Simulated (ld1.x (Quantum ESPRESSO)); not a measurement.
# A PAW potential for zinc, from input to tests

Do these settings give a usable potential? It is generated, then checked for transferability, scattering, ghosts and hardness.

Method: ld1.x (Quantum ESPRESSO) 7.5, PBE, scalar-relativistic.

**1. The design**

The settings as typed:

| Item | Value |
| --- | --- |
| element | zinc (Zn, Z = 30) |
| type | PAW |
| frozen core | [Ne] |
| valence charge | 20 |
| reference configuration | 3s2 3p6 3d10 4s2 4p0 |
| partial waves | 3s (bound): rcut 0.90, rcutus 0.95 bohr; 4s (bound): rcut 0.90, rcutus 0.95 bohr; 3p (bound): rcut 0.64, rcutus 0.68 bohr; 4p (bound, empty): rcut 0.64, rcutus 0.68 bohr; 3d (bound): rcut 1.50, rcutus 1.60 bohr; 3d channel at -0.4 Ry: rcut 1.50, rcutus 1.60 bohr |
| local potential | all-electron potential smoothed inside 1.10 bohr (lloc = -2) |
| core correction | Bessel-smoothed model core inside 0.70 bohr |
| augmentation charge | BG, radius 0.95 bohr |

An earlier all-electron run gives the scale for the radii.

All-electron outer shells of the reference configuration (PBE, scalar-relativistic, ld1.x):

```
shell  level (eV)  outermost node (bohr)  outermost maximum (bohr)
   2s    -1158.33                   0.07                      0.19
   2p    -1004.03                      –                      0.15
   3s     -129.23                   0.28                      0.59
   3p      -83.40                   0.25                      0.59
   3d      -10.14                      –                      0.57
   4s       -5.98                   0.85                      2.09
   4p       -1.12                   0.92                      3.08
```

**2. Generation**

Zn.in

```
 &input
   title='Zn', zed=30., rel=1, dft='PBE', iswitch=3,
   config='[Ar] 3d10 4s2 4p0',
   nld=3, rlderiv=1.75, eminld=-11.0, emaxld=5.0, deld=0.04
 /
 &inputp
   pseudotype=3, lpaw=.true., tm=.true., lloc=-2, rcloc=1.10,
   nlcc=.true., new_core_ps=.true., rcore=0.70,
   which_augfun='BG', rmatch_augfun=0.95,
   file_pseudopw='Zn.UPF', file_wfcaegen='ae.wfc', file_wfcncgen='nc.wfc', file_beta='beta', file_chi='chi', file_wfcusgen='us.wfc'
 /
6
3S  1  0   2.00   0.00  0.90  0.95  0.0
4S  2  0   2.00   0.00  0.90  0.95  0.0
3P  2  1   6.00   0.00  0.64  0.68  0.0
4P  3  1   0.00   0.00  0.64  0.68  0.0
3D  3  2  10.00   0.00  1.50  1.60  0.0
3D  3  2   0.00  -0.40  1.50  1.60  0.0
 &test
   configts(1)='3s2 3p6 3d10 4s2 4p0'
 /
```

On the command line:

```bash
$ ld1.x < Zn.in > Zn.out
```

What the program wrote to Zn.out (without the banner and most projector matrices):

```text
     Program LD1 v.7.5
     --------------------------- All-electron run ----------------------------

     Zn
     scalar relativistic calculation

     atomic number is 30.00
     dft =PBE   lsd =0 sic =0 latt =0  beta=0.20 tr2=1.0E-14
     Exchange-correlation= PBE
                           (   1   4   3   4   0   0   0)
     mesh =1201 r(mesh) =  99.36527 a.u. xmin = -7.00 dx = 0.01250
     1 Ry =  13.60569312 eV, c = 137.03599908

     n l     nl                  e(Ry)          e(Ha)          e(eV)
     1 0     1S 1( 2.00)      -700.1289      -350.0645     -9525.7391
     2 0     2S 1( 2.00)       -85.1358       -42.5679     -1158.3320
     2 1     2P 1( 6.00)       -73.7947       -36.8974     -1004.0284
     3 0     3S 1( 2.00)        -9.4984        -4.7492      -129.2320
     3 1     3P 1( 6.00)        -6.1299        -3.0650       -83.4022
     3 2     3D 1(10.00)        -0.7453        -0.3726       -10.1401
     4 0     4S 1( 2.00)        -0.4394        -0.2197        -5.9784
     4 1     4P 1( 0.00)        -0.0820        -0.0410        -1.1157

     final scf error:  2.0E-15 reached in  27 iterations

     Etot =   -3592.040867 Ry,   -1796.020433 Ha,  -48872.205716 eV

     Ekin =    3649.231452 Ry,    1824.615726 Ha,   49650.323265 eV
     Encl =   -8655.752198 Ry,   -4327.876099 Ha, -117767.508157 eV
     Eh   =    1557.506062 Ry,     778.753031 Ha,   21190.949512 eV
     Exc  =    -143.026182 Ry,     -71.513091 Ha,   -1945.970336 eV

     normalization and overlap integrals

     s(1S/1S) =  1.000000  <r> =   0.0503  <r2> =    0.0034  r(max) =   0.0329
     s(2S/2S) =  1.000000  <r> =   0.2262  <r2> =    0.0604  r(max) =   0.1894
     s(2P/2P) =  1.000000  <r> =   0.1983  <r2> =    0.0482  r(max) =   0.1513
     s(3S/3S) =  1.000000  <r> =   0.6810  <r2> =    0.5360  r(max) =   0.5908
     s(3P/3P) =  1.000000  <r> =   0.7133  <r2> =    0.6015  r(max) =   0.5908
     s(3D/3D) =  1.000000  <r> =   0.9115  <r2> =    1.1324  r(max) =   0.5691
     s(4S/4S) =  1.000000  <r> =   2.6547  <r2> =    8.2934  r(max) =   2.0882
     s(4P/4P) =  1.000000  <r> =   4.3426  <r2> =   23.2889  r(max) =   3.0765

     ------------------------ End of All-electron run ------------------------

     --------------------- Generating PAW atomic setup --------------------

      Generating local potential from pseudized AE potential:
      Matching radius rcloc =   1.1000
      Enforcing V''(0)=0 (lloc=-2)

      Local pseudo, rcloc= 1.104 Estimated cut-off energy=    26.22 Ry

      Computing core charge for nlcc:

       r > 0.70 : true rho core
      Core charge pseudized with two Bessel functions
      Integrated core pseudo-charge :   0.32
      Wfc-us  3S rcutus= 0.950  Estimated cut-off energy=    57.42 Ry
      Wfc-us  4S rcutus= 0.950  Estimated cut-off energy=   106.90 Ry
      Wfc-us  3P rcutus= 0.686  Estimated cut-off energy=   163.49 Ry
      Wfc-us  4P rcutus= 0.686  Estimated cut-off energy=   178.60 Ry
      Wfc-us  3D rcutus= 1.606  Estimated cut-off energy=    45.62 Ry
      Wfc-us  3D rcutus= 1.606  Estimated cut-off energy=    52.57 Ry

     Required augmentation: BG   radius:    0.950000
     Message from routine us2paw:
     WARNING: using Bloechl style augmentation functions is not a good idea, as analytical overlap are not implemented in pwscf: use BESSEL or GAUSS instead.
     Message from routine us2paw:
     WARNING: using Bloechl style augmentation functions is not a good idea, as analytical overlap are not implemented in pwscf: use BESSEL or GAUSS instead.
     Message from routine us2paw:
     WARNING: using Bloechl style augmentation functions is not a good idea, as analytical overlap are not implemented in pwscf: use BESSEL or GAUSS instead.
     Message from routine us2paw:
     WARNING: using Bloechl style augmentation functions is not a good idea, as analytical overlap are not implemented in pwscf: use BESSEL or GAUSS instead.
     [... 1 repeated line left out ...]
     WARNING: using Bloechl style augmentation functions is not a good idea, as analytical overlap are not implemented in pwscf: use BESSEL or GAUSS instead.
     [... 1 repeated line left out ...]
     WARNING: using Bloechl style augmentation functions is not a good idea, as analytical overlap are not implemented in pwscf: use BESSEL or GAUSS instead.
     [... 1 repeated line left out ...]
     WARNING: using Bloechl style augmentation functions is not a good idea, as analytical overlap are not implemented in pwscf: use BESSEL or GAUSS instead.
     [... 1 repeated line left out ...]
     WARNING: using Bloechl style augmentation functions is not a good idea, as analytical overlap are not implemented in pwscf: use BESSEL or GAUSS instead.
     [... 1 repeated line left out ...]
     WARNING: using Bloechl style augmentation functions is not a good idea, as analytical overlap are not implemented in pwscf: use BESSEL or GAUSS instead.
     [... 1 repeated line left out ...]
     WARNING: using Bloechl style augmentation functions is not a good idea, as analytical overlap are not implemented in pwscf: use BESSEL or GAUSS instead.
     [... 1 repeated line left out ...]
     WARNING: using Bloechl style augmentation functions is not a good idea, as analytical overlap are not implemented in pwscf: use BESSEL or GAUSS instead.
     [... 1 repeated line left out ...]
     WARNING: using Bloechl style augmentation functions is not a good idea, as analytical overlap are not implemented in pwscf: use BESSEL or GAUSS instead.
     [... 1 repeated line left out ...]
     WARNING: using Bloechl style augmentation functions is not a good idea, as analytical overlap are not implemented in pwscf: use BESSEL or GAUSS instead.
     [... 1 repeated line left out ...]
     WARNING: using Bloechl style augmentation functions is not a good idea, as analytical overlap are not implemented in pwscf: use BESSEL or GAUSS instead.
     [... 1 repeated line left out ...]
     WARNING: using Bloechl style augmentation functions is not a good idea, as analytical overlap are not implemented in pwscf: use BESSEL or GAUSS instead.
     [... 1 repeated line left out ...]
     WARNING: using Bloechl style augmentation functions is not a good idea, as analytical overlap are not implemented in pwscf: use BESSEL or GAUSS instead.
     [... 1 repeated line left out ...]
     WARNING: using Bloechl style augmentation functions is not a good idea, as analytical overlap are not implemented in pwscf: use BESSEL or GAUSS instead.
     [... 1 repeated line left out ...]
     WARNING: using Bloechl style augmentation functions is not a good idea, as analytical overlap are not implemented in pwscf: use BESSEL or GAUSS instead.
     [... 1 repeated line left out ...]
     WARNING: using Bloechl style augmentation functions is not a good idea, as analytical overlap are not implemented in pwscf: use BESSEL or GAUSS instead.
     [... 1 repeated line left out ...]
     WARNING: using Bloechl style augmentation functions is not a good idea, as analytical overlap are not implemented in pwscf: use BESSEL or GAUSS instead.
     [... 1 repeated line left out ...]
     WARNING: using Bloechl style augmentation functions is not a good idea, as analytical overlap are not implemented in pwscf: use BESSEL or GAUSS instead.
     [... 1 repeated line left out ...]
     WARNING: using Bloechl style augmentation functions is not a good idea, as analytical overlap are not implemented in pwscf: use BESSEL or GAUSS instead.
     [... 1 repeated line left out ...]
     WARNING: using Bloechl style augmentation functions is not a good idea, as analytical overlap are not implemented in pwscf: use BESSEL or GAUSS instead.
     [... 1 repeated line left out ...]
     WARNING: using Bloechl style augmentation functions is not a good idea, as analytical overlap are not implemented in pwscf: use BESSEL or GAUSS instead.
     [... 1 repeated line left out ...]
     WARNING: using Bloechl style augmentation functions is not a good idea, as analytical overlap are not implemented in pwscf: use BESSEL or GAUSS instead.
     [... 1 repeated line left out ...]
     WARNING: using Bloechl style augmentation functions is not a good idea, as analytical overlap are not implemented in pwscf: use BESSEL or GAUSS instead.
     Gaussians generated with zeta:    34.284107

     Estimated PAW energy = -549.860730 Ryd

     The PAW screened D coefficients
    -0.99534    -0.14321     0.00000     0.00000     0.00000     0.00000
    -0.14321    -0.07435     0.00000     0.00000     0.00000     0.00000
     0.00000     0.00000    -8.07272    -1.03816     0.00000     0.00000
     0.00000     0.00000    -1.03816    -0.13693     0.00000     0.00000
     0.00000     0.00000     0.00000     0.00000    -1.58433    -0.81114
     0.00000     0.00000     0.00000     0.00000    -0.81114    -0.41312

     The PAW descreened D coefficients (US)
   -10.35425    -2.79552     0.00000     0.00000     0.00000     0.00000
    -2.79552    -0.81659     0.00000     0.00000     0.00000     0.00000
     0.00000     0.00000    -6.87108    -0.89917     0.00000     0.00000
     0.00000     0.00000    -0.89917    -0.11930     0.00000     0.00000
     0.00000     0.00000     0.00000     0.00000    26.56111    14.74142
     0.00000     0.00000     0.00000     0.00000    14.74142     8.19012

     ------------------- End of pseudopotential generation -------------------

     [... the all-electron block is printed once more ...]


     Computing logarithmic derivative in   1.74207
     Computing logarithmic derivative in   1.74207
     Computing the partial wave expansion
     R is outside the sphere for l=    0 j= 0.00
     R is outside the sphere for l=    0 j= 0.00
     R is outside the sphere for l=    1 j= 0.00
     R is outside the sphere for l=    1 j= 0.00
     R is outside the sphere for l=    2 j= 0.00
     R is outside the sphere for l=    2 j= 0.00

     ---------------------- Testing the pseudopotential ----------------------

     Zn
     scalar relativistic calculation

     atomic number is 30.00   valence charge is 20.00
     dft = SLA  PW   PBX  PBC   lsd =0 sic =0 latt =0  beta=0.20 tr2=1.0E-14
     mesh =1201 r(mesh) =  99.36527 xmin = -7.00 dx = 0.01250

     n l     nl             e AE (Ry)        e PS (Ry)    De AE-PS (Ry)
     1 0     3S   1( 2.00)       -9.49837       -9.49837       -0.00000
     2 1     3P   1( 6.00)       -6.12995       -6.12994       -0.00000
     3 2     3D   1(10.00)       -0.74529       -0.74523       -0.00006
     2 0     4S   1( 2.00)       -0.43941       -0.43940       -0.00001
     3 1     4P   1( 0.00)       -0.08200       -0.08200       -0.00000

     eps = 2.9E-15  iter =  6

     Etot =   -3592.040867 Ry,   -1796.020433 Ha,  -48872.205716 eV
     Etotps =  -549.860731 Ry,    -274.930366 Ha,   -7481.236368 eV

     Ekin =     502.499212 Ry,     251.249606 Ha,    6836.850072 eV
     Encl =   -1311.989241 Ry,    -655.994620 Ha,  -17850.522987 eV
     Ehrt =     402.655710 Ry,     201.327855 Ha,    5478.410021 eV
     Ecxc =    -143.026412 Ry,     -71.513206 Ha,   -1945.973473 eV
     (Ecc =      -0.477677 Ry,      -0.238839 Ha,      -6.499130 eV)

     ---------------------- End of pseudopotential test ----------------------
```

Wall time 3 s (1 thread of Intel Xeon Platinum 8488C, shared host). This counts the later configuration tests of the new file too.

All-electron and pseudo partial waves u(r) = r·R(r), from the program's wave files:

| r (bohr) | 4s AE | 4s PS | 3d AE | 3d PS |
| --- | --- | --- | --- | --- |
| 0.080 | 0.0500 | -0.1285 | 0.0745 | 0.0011 |
| 0.160 | 0.1671 | -0.2413 | 0.3085 | 0.0084 |
| 0.240 | 0.0606 | -0.3256 | 0.5756 | 0.0274 |
| 0.320 | -0.1011 | -0.3737 | 0.7922 | 0.0615 |
| 0.400 | -0.2211 | -0.3833 | 0.9360 | 0.1120 |
| 0.480 | -0.2739 | -0.3579 | 1.0123 | 0.1776 |
| 0.560 | -0.2669 | -0.3042 | 1.0359 | 0.2547 |
| 0.640 | -0.2173 | -0.2305 | 1.0231 | 0.3379 |
| 0.720 | -0.1418 | -0.1449 | 0.9873 | 0.4205 |
| 0.800 | -0.0533 | -0.0535 | 0.9383 | 0.4958 |
| 0.880 | 0.0391 | 0.0392 | 0.8829 | 0.5580 |
| 0.960 | 0.1296 | 0.1296 | 0.8251 | 0.6025 |
| 1.040 | 0.2147 | 0.2147 | 0.7677 | 0.6273 |
| 1.120 | 0.2923 | 0.2923 | 0.7121 | 0.6324 |
| 1.200 | 0.3616 | 0.3616 | 0.6593 | 0.6199 |
| 1.280 | 0.4224 | 0.4224 | 0.6097 | 0.5938 |
| 1.360 | 0.4747 | 0.4747 | 0.5634 | 0.5588 |
| 1.440 | 0.5191 | 0.5191 | 0.5205 | 0.5198 |
| 1.520 | 0.5562 | 0.5562 | 0.4808 | 0.4808 |
| 1.600 | 0.5864 | 0.5864 | 0.4442 | 0.4442 |
| 1.680 | 0.6106 | 0.6106 | 0.4105 | 0.4105 |
| 1.760 | 0.6292 | 0.6292 | 0.3794 | 0.3794 |
| 1.840 | 0.6429 | 0.6429 | 0.3509 | 0.3509 |
| 1.920 | 0.6521 | 0.6521 | 0.3246 | 0.3246 |
| 2.000 | 0.6575 | 0.6575 | 0.3004 | 0.3004 |
| 2.080 | 0.6595 | 0.6595 | 0.2781 | 0.2781 |

(Continued in part 2 of 2.)
